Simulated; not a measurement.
Consider an atomisation energy of CH6SeSiSn, SMILES [CH2]1[Se][SiH2][SnH2]1 (Python API).

`ch6sesisn.xyz`
```text
10

C    -1.17980    0.70450   -0.34860
Se   -1.74060   -1.15850   -0.21770
Si    0.41250   -1.54090    0.28050
Sn    0.95790    0.87590    0.06620
H    -1.42450    1.11020   -1.40560
H    -1.79910    1.36570    0.37610
H     0.63900   -2.01480    1.68000
H     1.16100   -2.31830   -0.74890
H     1.21850    1.66430    1.64270
H     1.83810    1.26070   -1.32170
```

The script, `ch6sesisn_tae.py`:
```python
"""Energy to split CH6SeSiSn into its atoms."""

from collections import Counter

import dft as az


def energy_of(molecule, charge=0, unpaired=0):
    calc = molecule.calculation().basis(gaussian="def2-SVP").functional("pbe")
    if charge:
        calc = calc.charge(charge)
    if unpaired:
        calc = calc.spin("collinear", total=unpaired)
    report = calc.run(threads=1, backend="cpu").report
    if report["published_state_doubts"]:
        print("  doubts:", report["published_state_doubts"])
    return report["free_energy_ev"]


def main() -> None:
    geometry = az.Crystal.molecule_from_extxyz("ch6sesisn.xyz")

    # Hund ground states
    unpaired = {"C": 2, "Se": 2, "Si": 2, "Sn": 2, "H": 1}
    counts = Counter(site.symbol for site in geometry.cartesian_sites)
    atom_energy = {s: energy_of(az.Crystal.molecule().atom(s, (0, 0, 0)), 0, unpaired[s]) for s in counts}
    whole = energy_of(geometry, 0, 0)
    for s, e in atom_energy.items():
        print(f"{s:2s} x{counts[s]}  {e:14.5f} eV")
    print(f"CH6SeSiSn: {whole:.5f} eV")
    split = sum(counts[s] * e for s, e in atom_energy.items()) - whole
    print(f"atomisation energy (no zero-point term): {23.060548 * split:.1f} kcal/mol, {split / sum(counts.values()):.3f} eV an atom")


if __name__ == "__main__":
    main()
```

What does it cost to take this molecule apart into atoms?

687.0 kcal/mol from the electronic energies, without the zero-point term.

The run itself:

```console
$ python ch6sesisn_tae.py
C  x1     -1027.26350 eV
Se x1    -65329.91724 eV
Si x1     -7867.46925 eV
Sn x1     -5829.87635 eV
H  x6       -13.56840 eV
CH6SeSiSn: -80165.72646 eV
atomisation energy (no zero-point term): 687.0 kcal/mol, 2.979 eV an atom
```

Total energies depend on the basis set; only differences at equal settings carry meaning. The geometry is a force-field or estimated start, not a minimum of this method, and the basis set is short of its limit. All parts are taken at fixed geometry, without zero-point energy. def2 sets replace the cores of elements past krypton by effective core potentials. This functional overbinds, so such energies come out a few per cent too high (LDA far more). The spin-orbit lowering of heavy atoms is left out. Finished in 5.1 s on 1 thread of Arm Neoverse V2 (shared host), peak memory 0.23 GiB.
